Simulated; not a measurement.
# NiTe2: one candidate of a structure search, part 2 of 2

The task: take a trial cell of NiTe2 to zero force and stress.

DFT PBE, scalar-relativistic, plane waves, PAW. Earlier steps stand in the parts before.

## (3) Full relaxation

Contents of input.yaml:

```yaml
crystal:
  lattice:
    - [4.79648588, 0.0, 0.0]
    - [0.0, 4.79648588, 0.0]
    - [0.0, 0.0, 3.15971519]
  atoms:
    - { symbol: Ni, position: [0.0, 0.0, 0.0] }
    - { symbol: Te, position: [0.0, 0.5, 0.5] }
    - { symbol: Te, position: [0.5, 0.0, 0.5] }
basis:
  ecutwfc: 420
kpoints:
  mp_grid: { grid: [10, 10, 14] }
hamiltonian:
  xc: pbe
scf:
  occupations: { method: gaussian, width: 0.1 }
output:
  forces: true
  stress: true
  eigenvalues: true
  write_density: true
  write_potential: true
  elf: true
  volumetric_format: npy
relax:
  adjacent_minimum: "off"
  f_tol: 0.01
  max_steps: 80
  cell: { stress_tol: 0.05 }
```

The run is started by

```sh
> dft run input.yaml --threads 1 --pin off --max-ram 2048MiB --backend cpu --events-out ev --progress --plain --runs-dir out
```

Standard output:

```text
Warning: RAYON_NUM_THREADS=1 ignored (pool sized by the plan → 1); use --threads N
Engine: dft, x86_64-unknown-linux-gnu
Pseudopotentials: kind: paw
Pseudopotential: Ni, paw, valence charge 18, recommended cutoff 420 eV (normal), Ni.paw
Pseudopotential: Te, paw, valence charge 16, recommended cutoff 420 eV (normal), Te.paw
Functional definition: PBE
  parameter kappa = 0.804
  parameter beta = 0.06672455060314922
  exchange = pbe_x(kappa = kappa, mu = beta*pi^2/3)
  correlation = pbe_c(beta = beta)
Crystal: 3 atoms, lattice volume = 72.693 Å³
Basis set: ecut = 420 eV, 1431 PW (Γ), exchange–correlation on 72×72×48 points (8 copies of the dense FFT grid, shifted against one another)
Bands: 30, of which v1, the nominal top of the filled ones, is band 25 counted from 1 (24 counted from 0)
Symmetry: 16 space group operations
Space group: P4/mmm (ITA 123), of the structure as read, at distance tolerance 4.2e-5 Å
k-points: 168 of 1400
Non-local potential: Ni, projectors of the file, l = 0: 3, l = 1: 2, l = 2: 3, l = 3: 1
Non-local potential: Te, projectors of the file, l = 0: 2, l = 1: 2, l = 2: 2, l = 3: 2
PAW form: soft (Blöchl's): semilocal exchange-correlation on the pseudo side does not see the compensation charge
PAW one-centre angular grid: Ni, 590 points (default); XC on 64 Gauss nodes
PAW one-centre angular grid: Te, 590 points (default); XC on 64 Gauss nodes
Initial density: superposition of atomic densities (neutral atoms: chi_scale 0, normalization atom), corrected by the library's trained network
Initial wavefunctions: pseudopotential atomic-orbital guess
Functional: x = pbe(κ = 0.804, μ = 0.2195149727645171), c = pbe(β = 0.06672455060314922)
SCF iter   1: F=—  HF=-19798.936840 eV  |F-HF|=—  |Δ(HF+E_count)|=         —  Δρ=1.19e-2  dr2=6.93e-2  ethr=1.77e-3  ⟨swp⟩=5.9  Hψ=20653  notcnv=0
preconditioner: auto → LDOS  [metal: Δε(μ)=0.004 eV  Ē_g=7.419 eV  σ=0.100 eV  W_gap=0.02  n_scr=18 (ndim 8)  ℏωp=20.4 eV  f_vac=0.052  D(μ)=2.38/eV (n_scr^D=18)  β→1.0]
SCF iter   2: F=—  HF=-19798.936995 eV  |F-HF|=—  |Δ(HF+E_count)|=   1.54e-4  Δρ=9.81e-3  dr2=3.76e-2  ethr=1.39e-4  ⟨swp⟩=2.0  Hψ=8355  notcnv=0  defer=99
SCF iter   3: F=—  HF=-19798.932814 eV  |F-HF|=—  |Δ(HF+E_count)|=   4.18e-3  Δρ=5.67e-3  dr2=1.83e-2  ethr=7.51e-5  ⟨swp⟩=2.0  Hψ=8893  notcnv=0  defer=99
SCF iter   4: F=—  HF=-19798.931917 eV  |F-HF|=—  |Δ(HF+E_count)|=   8.97e-4  Δρ=3.20e-3  dr2=5.39e-3  ethr=3.66e-5  ⟨swp⟩=1.0  Hψ=4926  notcnv=0  defer=99
SCF iter   5: F=—  HF=-19798.931493 eV  |F-HF|=—  |Δ(HF+E_count)|=   4.24e-4  Δρ=4.75e-4  dr2=1.15e-4  ethr=1.08e-5  ⟨swp⟩=1.7  Hψ=5109  notcnv=0  defer=99
SCF iter   6: F=—  HF=-19798.931496 eV  |F-HF|=—  |Δ(HF+E_count)|=   3.20e-6  Δρ=4.10e-5  dr2=4.22e-7  ethr=2.30e-7  ⟨swp⟩=2.0  Hψ=5649  notcnv=0  defer=99
SCF iter   7: F=—  HF=-19798.931511 eV  |F-HF|=—  |Δ(HF+E_count)|=   1.51e-5  Δρ=9.86e-6  dr2=4.25e-8  ethr=2.00e-10  ⟨swp⟩=12.2  Hψ=38425  notcnv=0
SCF iter   8: F=-19798.931511 eV  HF=-19798.931511 eV  |F-HF|=2.28e-9  |Δ(HF+E_count)|=   3.77e-8  Δρ=2.64e-6  dr2=4.50e-9  ethr=8.50e-11  ⟨swp⟩=6.0  Hψ=30064  notcnv=0
SCF 1 converged in 8 iterations: F = -19798.931511 eV  dr2 = 4.50e-9
relax step   1: F+E_penalty+E_count = -19798.93151127 eV  Δ(F+E_penalty+E_count) = +0.000e0 eV  max|allowed force component| = 2.892e-29 eV/Å  Δτ_max = 0.0000 Å  P = -1.537 GPa  Ω = 72.693 Å³  (8 SCF iters, dr2 threshold 1.00e-7 eV, accepted)
Crystal: 3 atoms, lattice volume = 69.882 Å³
Basis set: ecut = 420 eV, 1395 PW (Γ), exchange–correlation on 72×72×48 points (8 copies of the dense FFT grid, shifted against one another)
Initial density: handed on by an earlier stage of this run
Initial wavefunctions: those handed on with the density
iter 1 solved again at ethr=3.74e-4 eV; its pass at ethr=3.10e-3 eV (dr2=1.87e-1 eV) is discarded
SCF iter   1: F=—  HF=-19798.970253 eV  |F-HF|=—  |Δ(HF+E_count)|=         —  Δρ=1.52e-2  dr2=1.86e-1  ethr=3.74e-4  ⟨swp⟩=1.0  Hψ=24779  notcnv=0
preconditioner: auto → LDOS  [metal: Δε(μ)=0.008 eV  Ē_g=7.607 eV  σ=0.100 eV  W_gap=0.04  n_scr=18 (ndim 8)  ℏωp=20.8 eV  f_vac=0.043  D(μ)=2.12/eV (n_scr^D=10)  β→1.0]
SCF iter   2: F=—  HF=-19798.956963 eV  |F-HF|=—  |Δ(HF+E_count)|=   1.33e-2  Δρ=9.60e-3  dr2=3.85e-2  ethr=3.72e-4  ⟨swp⟩=2.0  Hψ=6596  notcnv=0
SCF iter   3: F=—  HF=-19798.954442 eV  |F-HF|=—  |Δ(HF+E_count)|=   2.52e-3  Δρ=1.79e-3  dr2=1.46e-3  ethr=7.71e-5  ⟨swp⟩=2.0  Hψ=7605  notcnv=0  defer=10
SCF iter   4: F=—  HF=-19798.954508 eV  |F-HF|=—  |Δ(HF+E_count)|=   6.69e-5  Δρ=9.97e-4  dr2=5.04e-4  ethr=2.92e-6  ⟨swp⟩=2.0  Hψ=9223  notcnv=0  defer=10
SCF iter   5: F=—  HF=-19798.954512 eV  |F-HF|=—  |Δ(HF+E_count)|=   4.10e-6  Δρ=4.49e-4  dr2=1.01e-4  ethr=1.01e-6  ⟨swp⟩=1.0  Hψ=4926  notcnv=0  defer=10
SCF iter   6: F=—  HF=-19798.954519 eV  |F-HF|=—  |Δ(HF+E_count)|=   6.92e-6  Δρ=1.06e-4  dr2=5.69e-6  ethr=2.03e-7  ⟨swp⟩=1.1  Hψ=4943  notcnv=0  defer=10
SCF iter   7: F=-19798.954520 eV  HF=-19798.954520 eV  |F-HF|=7.71e-10  |Δ(HF+E_count)|=   1.12e-7  Δρ=3.33e-6  dr2=4.28e-9  ethr=6.00e-10  ⟨swp⟩=9.7  Hψ=37929  notcnv=0
SCF 2 converged in 7 iterations: F = -19798.954520 eV  dr2 = 4.28e-9
relax step   2: F+E_penalty+E_count = -19798.95451952 eV  Δ(F+E_penalty+E_count) = -2.301e-2 eV  max|allowed force component| = 8.152e-30 eV/Å  Δτ_max = 0.0000 Å  P = +0.965 GPa  Ω = 69.882 Å³  energy of the carried Pulay correction = +6.312e-4 eV  (7 SCF iters, dr2 threshold 3.00e-7 eV, accepted)
Crystal: 3 atoms, lattice volume = 70.399 Å³
Basis set: ecut = 420 eV, 1403 PW (Γ), exchange–correlation on 72×72×48 points (8 copies of the dense FFT grid, shifted against one another)
iter 1 solved again at ethr=7.41e-6 eV; its pass at ethr=3.10e-3 eV (dr2=3.71e-3 eV) is discarded
SCF iter   1: F=—  HF=-19798.971211 eV  |F-HF|=—  |Δ(HF+E_count)|=         —  Δρ=2.67e-3  dr2=3.12e-3  ethr=7.41e-6  ⟨swp⟩=2.0  Hψ=29145  notcnv=0
preconditioner: auto → LDOS  [metal: Δε(μ)=0.018 eV  Ē_g=7.517 eV  σ=0.100 eV  W_gap=0.10  n_scr=18 (ndim 8)  ℏωp=20.8 eV  f_vac=0.045  D(μ)=2.29/eV (n_scr^D=18)  β→1.0]
SCF iter   2: F=—  HF=-19798.971057 eV  |F-HF|=—  |Δ(HF+E_count)|=   1.55e-4  Δρ=2.45e-3  dr2=2.46e-3  ethr=6.24e-6  ⟨swp⟩=2.0  Hψ=6863  notcnv=0
SCF iter   3: F=—  HF=-19798.970841 eV  |F-HF|=—  |Δ(HF+E_count)|=   2.16e-4  Δρ=1.31e-3  dr2=8.08e-4  ethr=4.93e-6  ⟨swp⟩=2.0  Hψ=6568  notcnv=0
SCF iter   4: F=—  HF=-19798.970781 eV  |F-HF|=—  |Δ(HF+E_count)|=   6.05e-5  Δρ=5.58e-4  dr2=1.39e-4  ethr=1.62e-6  ⟨swp⟩=1.0  Hψ=5040  notcnv=0
SCF iter   5: F=—  HF=-19798.970775 eV  |F-HF|=—  |Δ(HF+E_count)|=   5.59e-6  Δρ=1.78e-5  dr2=1.46e-7  ethr=6.00e-10  ⟨swp⟩=10.0  Hψ=45908  notcnv=0
SCF iter   6: F=-19798.970775 eV  HF=-19798.970775 eV  |F-HF|=1.21e-7  |Δ(HF+E_count)|=   1.76e-7  Δρ=1.29e-5  dr2=1.66e-7  ethr=2.91e-10  ⟨swp⟩=6.9  Hψ=35626  notcnv=0
SCF 3 converged in 6 iterations: F = -19798.970775 eV  dr2 = 1.66e-7
relax step   3: F+E_penalty+E_count = -19798.97077504 eV  Δ(F+E_penalty+E_count) = -1.626e-2 eV  max|allowed force component| = 1.751e-28 eV/Å  Δτ_max = 0.0000 Å  P = +0.283 GPa  Ω = 70.399 Å³  energy of the carried Pulay correction = +5.044e-4 eV  (6 SCF iters, dr2 threshold 3.00e-7 eV, accepted)
[... from here on, the SCF cycles and remarks between the steps are left out ...]
relax step   4: F+E_penalty+E_count = -19799.00440613 eV  Δ(F+E_penalty+E_count) = -3.363e-2 eV  max|allowed force component| = 7.757e-30 eV/Å  Δτ_max = 0.0000 Å  P = +0.428 GPa  Ω = 70.238 Å³  energy of the carried Pulay correction = +5.260e-4 eV  (6 SCF iters, dr2 threshold 3.00e-7 eV, accepted)
relax step   5: F+E_penalty+E_count = -19799.00871603 eV  Δ(F+E_penalty+E_count) = -4.310e-3 eV  max|allowed force component| = 1.197e-28 eV/Å  Δτ_max = 0.0000 Å  P = +0.602 GPa  Ω = 70.245 Å³  energy of the carried Pulay correction = +5.093e-4 eV  (7 SCF iters, dr2 threshold 3.00e-7 eV, accepted)
relax step   6: F+E_penalty+E_count = -19799.01311694 eV  Δ(F+E_penalty+E_count) = -4.401e-3 eV  max|allowed force component| = 1.262e-29 eV/Å  Δτ_max = 0.0000 Å  P = +0.074 GPa  Ω = 70.694 Å³  energy of the carried Pulay correction = +4.115e-4 eV  (7 SCF iters, dr2 threshold 3.00e-7 eV, accepted)
relax step   7: F+E_penalty+E_count = -19799.01311739 eV  Δ(F+E_penalty+E_count) = -4.430e-7 eV  max|allowed force component| = 1.578e-29 eV/Å  Δτ_max = 0.0000 Å  P = -0.001 GPa  Ω = 70.766 Å³  energy of the carried Pulay correction = +3.951e-4 eV  (5 SCF iters, dr2 threshold 1.53e-8 eV, accepted)
relax step   8: F+E_penalty+E_count = -19799.01471711 eV  Δ(F+E_penalty+E_count) = -1.600e-3 eV  max|allowed force component| = 1.578e-29 eV/Å  Δτ_max = 0.0000 Å  P = +0.083 GPa  Ω = 70.766 Å³  stress off target by 2.39e-1 GPa  SCF on the basis re-selected at this cell (its energy is not comparable with the rows above)  (8 SCF iters)
relax step   9: F+E_penalty+E_count = -19799.01497228 eV  Δ(F+E_penalty+E_count) = -2.552e-4 eV  max|allowed force component| = 1.052e-30 eV/Å  Δτ_max = 0.0000 Å  P = +0.016 GPa  Ω = 70.856 Å³  energy of the carried Pulay correction = -1.798e-5 eV  (4 SCF iters, dr2 threshold 1.43e-7 eV, accepted)
relax step  10: F+E_penalty+E_count = -19799.01503475 eV  Δ(F+E_penalty+E_count) = -6.247e-5 eV  max|allowed force component| = 9.729e-30 eV/Å  Δτ_max = 0.0000 Å  P = -0.000 GPa  Ω = 70.897 Å³  energy of the carried Pulay correction = -2.462e-5 eV  (4 SCF iters, dr2 threshold 2.49e-8 eV, accepted)
iter 1 solved again at ethr=2.08e-7 eV; its pass at ethr=3.10e-3 eV (dr2=1.04e-4 eV) is discarded
SCF iter   1: F=—  HF=-19799.015054 eV  |F-HF|=—  |Δ(HF+E_count)|=         —  Δρ=1.04e-4  dr2=1.78e-7  ethr=2.08e-7  ⟨swp⟩=3.8  Hψ=33012  notcnv=0
SCF iter   2: F=—  HF=-19799.015057 eV  |F-HF|=—  |Δ(HF+E_count)|=   3.39e-6  Δρ=1.26e-5  dr2=8.17e-8  ethr=3.56e-10  ⟨swp⟩=2.3  Hψ=9302  notcnv=0
SCF iter   3: F=—  HF=-19799.015057 eV  |F-HF|=—  |Δ(HF+E_count)|=   1.29e-9  Δρ=1.22e-5  dr2=6.39e-8  ethr=1.63e-10  ⟨swp⟩=2.0  Hψ=7265  notcnv=0
SCF iter   4: F=—  HF=-19799.015057 eV  |F-HF|=—  |Δ(HF+E_count)|=   4.75e-9  Δρ=5.35e-7  dr2=1.03e-10  ethr=1.28e-10  ⟨swp⟩=2.0  Hψ=5812  notcnv=0
SCF iter   5: F=-19799.015057 eV  HF=-19799.015057 eV  |F-HF|=1.46e-11  |Δ(HF+E_count)|=  1.60e-10  Δρ=1.03e-7  dr2=4.43e-12  ethr=1.00e-12  ⟨swp⟩=7.4  Hψ=26847  notcnv=0
SCF 11 converged in 5 iterations: F = -19799.015057 eV  dr2 = 4.43e-12
relax step  11: F+E_penalty+E_count = -19799.01505699 eV  Δ(F+E_penalty+E_count) = -2.223e-5 eV  max|allowed force component| = 1.683e-29 eV/Å  Δτ_max = 0.0000 Å  P = -0.001 GPa  Ω = 70.897 Å³  stress off target by 3.02e-2 GPa  SCF on the basis re-selected at this cell (its energy is not comparable with the rows above)  (5 SCF iters)
basis re-selected at this cell: Δ(F+E_penalty+E_count) = -2.223e-5 eV, ΔP = -0.000 GPa vs the last step (what re-selecting the basis moved, of the pressure what is left beyond the Pulay correction that the steps carried, after the strain that the cell walked since its last selection, with what the two solves' SCF thresholds leave and, on support functions, any second-order correction that the steps lacked; it is no measure of the basis error at this ecutwfc). This SCF's stress stands 3.02e-2 GPa from its target on what of the cell is left free (relax.cell.stress_tol is 5.00e-2 GPa) and its largest allowed force component is 1.68e-29 eV/Å (relax.f_tol is 1.00e-2 eV/Å): within both
SCF converged after 5 iterations
Free energy (F): -19799.015057 eV
Harris-Foulkes:  -19799.015057 eV  (|F-HF|=1.46e-11)
Internal energy: -19799.005822 eV  (E = F + TS)
E sigma→0 (E₀):  -19799.010440 eV
Entropy (-TS):   -0.009235 eV (-3.078 meV/atom)
Fermi energy:    11.923274 eV
--- Per-component energies (eV) ---
  E_band       = -830.157970
  E_kinetic    = 645.649184
  E_local      = -6928.614542  (includes V_loc(G=0)·N_el)
  E_nonlocal   = 25.414323
  E_hartree    = 3522.564497
  E_xc         = -332.191150
  E_vxc        = -315.970111  (∫ρ·V_xc dr)
  E_paw        = -10963.327454  (= ΣΔE_a)
  E_vpaw       = -1301.766125  (= ΣTr[D̂ρ^β])
  E_aug_tail   = 0.000138  (compensation charges beyond the density's cutoff)
  E_ewald      = -5768.500820
  E_smearing   = -0.009235  (= −TS)
  E_closure    = -0.000000  (closes the sum)
  Σ components = -19799.015057   (vs F -19799.015057, Δ=0.00e0)
--- Forces (eV/Å), atoms counted from 1 ---
  atom   1  Ni     0.00000000     0.00000000     0.00000000
  atom   2  Te     0.00000000    -0.00000000     0.00000000
  atom   3  Te     0.00000000     0.00000000     0.00000000
  max |Σ_I F_I| component: 2.52e-29 eV/Å
--- Stress (GPa, compression-positive) ---
        0.014234       0.000000       0.000000
        0.000000       0.014234       0.000000
        0.000000       0.000000      -0.030155
  P = ⅓ Tr σ = -0.0006 GPa (-0.006 kbar)
--- Band table (eV; the first three rows and the last of 168) ---
  k-point 0: bands = ["-90.7942", "-51.2528", "-51.2126", "-51.2126", "-25.6669", "-25.6438", "-25.6049", "-25.5866", "-25.5866", "-25.5720", "-25.5619", "-25.5435", "-25.5435", "-25.5352", "-2.0934", "1.9157", "6.9370", "6.9370", "9.7891", "10.4206", "10.4302", "10.4302", "10.4980", "10.8895", "12.4812", "12.9364", "12.9364", "13.7690", "15.9846", "18.3343"]
  k-point 1: bands = ["-90.7942", "-51.2528", "-51.2126", "-51.2126", "-25.6668", "-25.6437", "-25.6047", "-25.5868", "-25.5868", "-25.5713", "-25.5619", "-25.5437", "-25.5437", "-25.5345", "-2.0522", "1.9568", "6.9524", "6.9524", "9.5972", "10.1288", "10.4469", "10.4469", "10.5027", "10.8047", "12.7387", "12.9917", "12.9917", "13.5753", "16.3696", "18.3573"]
  k-point 2: bands = ["-90.7942", "-51.2530", "-51.2125", "-51.2125", "-25.6668", "-25.6433", "-25.6044", "-25.5874", "-25.5874", "-25.5692", "-25.5619", "-25.5443", "-25.5443", "-25.5323", "-1.9322", "2.0768", "6.9949", "6.9949", "8.6947", "10.1158", "10.5019", "10.5019", "10.5160", "10.5291", "13.0883", "13.1496", "13.1496", "13.1536", "17.3539", "18.4250"]
  k-point 167: bands = ["-90.7942", "-51.2541", "-51.2125", "-51.2125", "-25.6320", "-25.6320", "-25.6127", "-25.6127", "-25.6007", "-25.5786", "-25.5600", "-25.5392", "-25.5284", "-25.5284", "0.8610", "0.8610", "5.6375", "6.7826", "7.4106", "7.4106", "10.2746", "10.4425", "10.4961", "10.7989", "10.7989", "11.0821", "14.5310", "15.0675", "15.5674", "21.6925"]
--- Relaxed structure (9 steps of the walk, 9 accepted, 2 SCFs on fresh bases) ---
  F+E_penalty+E_count = -19799.01505699 eV   max|allowed force component| = 1.683e-29 eV/Å   (the final SCF, on the basis selected at the relaxed cell)
  cell:  # Å, volume = 70.8973 Å³
    - [4.46647102731933, 1.203551928317578e-33, 0.0]
    - [2.6976163910566402e-33, 4.46647102731933, 0.0]
    - [0.0, 0.0, 3.553862938301759]
  atoms:
    - { symbol: Ni, position: [-2.823345272071208e-35, 2.196272188467084e-36, 0.0] }
    - { symbol: Te, position: [2.006773763985602e-35, 0.49999999999999994, 0.49999999999999994] }
    - { symbol: Te, position: [0.49999999999999994, 6.281044370122999e-37, 0.49999999999999994] }
```

It took 3.9 min on 1 thread of Intel Xeon Platinum 8259CL at 2.50GHz (Skylake/Cascade Lake), shared host; peak memory 0.65 GiB.

Step by step:

```csv
step,energy from step 1 (eV/cell),largest force component (eV/Å),pressure (GPa),volume (Å³)
1,0.0000,0.0000,-1.54,72.69
2,-0.0230,0.0000,0.96,69.88
3,-0.0393,0.0000,0.28,70.40
4,-0.0729,0.0000,0.43,70.24
5,-0.0772,0.0000,0.60,70.24
6,-0.0816,0.0000,0.07,70.69
7,-0.0816,0.0000,0.00,70.77
8,-0.0832,0.0000,0.08,70.77
9,-0.0835,0.0000,0.02,70.86
10,-0.0835,0.0000,0.00,70.90
11,-0.0835,0.0000,0.00,70.90
```

Step 1 is the start. Steps 8, 11 each repeat the geometry before them on a plane-wave basis chosen anew, so the energy can jump there without any move.

|  | before | after | change |
| --- | --- | --- | --- |
| a (Å) | 4.796 | 4.466 | -6.9 % |
| b (Å) | 4.796 | 4.466 | -6.9 % |
| c (Å) | 3.160 | 3.554 | +12.5 % |
| volume (Å³/atom) | 24.23 | 23.63 | -2.5 % |
| shortest distance (Å) | 2.872 | 2.854 | -0.6 % |
| space group (0.01 Å) | P4/mmm | P4/mmm | same |

The run keeps the 16 symmetry operations of the start, so it could not have lowered the symmetry.

Density in a lattice plane of the grid's cell (edges 4.47 and 3.55 Å, at 0.000 of the third edge), which holds Ni and Te.

Ten even steps from ' ' (0.10 e/Å³) to '@' (61.00 e/Å³):
```
**==::                                      ::==
::..                                          ..
                                                
                                                
                                                
                      ......                    
                    ..::::::..                  
                    ..::::::..                  
                    ..::::::..                  
                      ......                    
                                                
                                                
                                                
::..                                          ..
**==::                                      ::==
@@##--                                      --##
```
Columns run along the first of these edges and rows up along the second, over one cell in 24 and 16 even steps from the bottom left corner. Atoms in the plane (fractional): Ni at (1.00, 0.00), Te at (0.50, 0.50).

ELF in the same plane.

Ten even steps from '0' (0.01) to '9' (0.73):
```
875321223333333332212357
554322245666666654222345
432222457777777775422223
222223577776667777532222
222235677654445677653222
112235666421112466653221
111235665310001356653211
011235564201310246553211
111235665310001356653211
112235666421112466653221
222235677654445677653222
222223577776667777532222
432222457777777775422223
554322245666666654222345
875321223333333332212357
986422122222222222122468
```
Columns run along the first of these edges and rows up along the second, over one cell in 24 and 16 even steps from the bottom left corner. Atoms in the plane (fractional): Ni at (1.00, 0.00), Te at (0.50, 0.50).

Both are smooth fields of the valence electrons: close to the nuclei they are not physical.

Maxima of ELF outside the ion cores: 0.60 beside Te, off the lines to its neighbours, 1.3 Å from Te; 0.58 on the Te–Ni line, 1.2 Å from Te; 0.48 in the shell around Te, 0.9 Å from Te.

## (4) Variant: occupations.method cold, occupations.width 0.15

Contents of input.yaml:

```yaml
crystal:
  lattice:
    - [4.4664710273, 0.0, 0.0]
    - [0.0, 4.4664710273, 0.0]
    - [0.0, 0.0, 3.5538629383]
  atoms:
    - { symbol: Ni, position: [0.0, 0.0, 0.0] }
    - { symbol: Te, position: [0.0, 0.5, 0.5] }
    - { symbol: Te, position: [0.5, 0.0, 0.5] }
basis:
  ecutwfc: 420
kpoints:
  mp_grid: { grid: [10, 10, 14] }
hamiltonian:
  xc: pbe
scf:
  occupations: { method: cold, width: 0.15 }
output:
  forces: true
  eigenvalues: true
  stress: true
```

The run is started by

```sh
> dft run input.yaml --threads 1 --pin off --max-ram 2048MiB --backend cpu --events-out ev --progress --plain --runs-dir out
```

Standard output, cut to the lines that bear on the results:

```text
Warning: RAYON_NUM_THREADS=1 ignored (pool sized by the plan → 1); use --threads N
[...]
[... 4 set-up lines as earlier in the session ...]
[...]
Crystal: 3 atoms, lattice volume = 70.897 Å³
Basis set: ecut = 420 eV, 1395 PW (Γ), exchange–correlation on 60×60×48 points (8 copies of the dense FFT grid, shifted against one another)
Bands: 30, of which v1, the nominal top of the filled ones, is band 25 counted from 1 (24 counted from 0)
[... 1 set-up line as earlier in the session ...]
Space group: P4/mmm (ITA 123), of the structure as read, at distance tolerance 4.1e-5 Å
k-points: 168 of 1400
[...]
SCF iter   1: F=—  HF=-19799.016278 eV  |F-HF|=—  |Δ(HF+E_count)|=         —  Δρ=1.18e-2  dr2=7.51e-2  ethr=1.77e-3  ⟨swp⟩=5.7  Hψ=20338  notcnv=0
[...]
SCF converged after 7 iterations
Stability not checked: this state was not tested for a lower state beside it, because cold or Methfessel-Paxton smearing, or corrected tetrahedra, fill the levels in a way that the test cannot read (fill_not_monotonic; see scf.lower_state_search)
Free energy (F): -19799.010803 eV
[...]
E sigma→0 (E₀):  -19799.010941 eV
Entropy (-TS):   0.000414 eV (0.138 meV/atom)
Fermi energy:    11.920344 eV
[...]
--- Forces (eV/Å), atoms counted from 1 ---
  atom   1  Ni     0.00000000     0.00000000     0.00000000
  atom   2  Te    -0.00000000     0.00000000     0.00000000
  atom   3  Te    -0.00000000    -0.00000000    -0.00000000
[...]
--- Stress (GPa, compression-positive) ---
       -0.015938      -0.000000       0.000000
       -0.000000      -0.015938       0.000000
        0.000000       0.000000      -0.031631
  P = ⅓ Tr σ = -0.0212 GPa (-0.212 kbar)
--- Band table (eV; the first three rows and the last of 168) ---
[...]
```

Wall time 16 s (1 thread of Intel Xeon Platinum 8259CL at 2.50GHz (Skylake/Cascade Lake), shared host); peak memory 0.58 GiB.

```tsv
run	ending	energy change	pressure (GPa)	gap (eV)	force (eV/Å)	cycles	time
step 3	converged	0	0.0	0.00	0.00	-	3.9 min
variant	converged	-0.2 meV/atom (σ→0)	0.0	0.00	0.00	7	16 s
```

Changing the smearing hardly moves the energy: -0.2 meV/atom.

## (5) What came out

The summary covers parts 1 to 2. Changes of volume or cell count from the first structure of part 1.

```
                              quantity                                                                      value
symmetry at the end (tolerance 0.05 Å)                                               space group P4/mmm (No. 123)
                     conventional cell  a = 4.466 Å, b = 4.466 Å, c = 3.554 Å, α = 90.00°, β = 90.00°, γ = 90.00°
                                volume                                                              23.63 Å³/atom
              energy over the elements                                                              +0.21 eV/atom
                       gap on the mesh                                                               none (metal)
```

The space group P4/mmm (No. 123) is kept, and the volume per atom shrinks by 2.5 % from the first guess. With a positive formation energy it can't be a ground state. No finished test with a distortion of lower symmetry is shown, so the end may be a saddle point. Spin-orbit coupling is left out for Te. A spin-polarised run here lost its starting moments, which speaks against magnetism, though one start doesn't rule it out. Other magnetic orders were not searched.
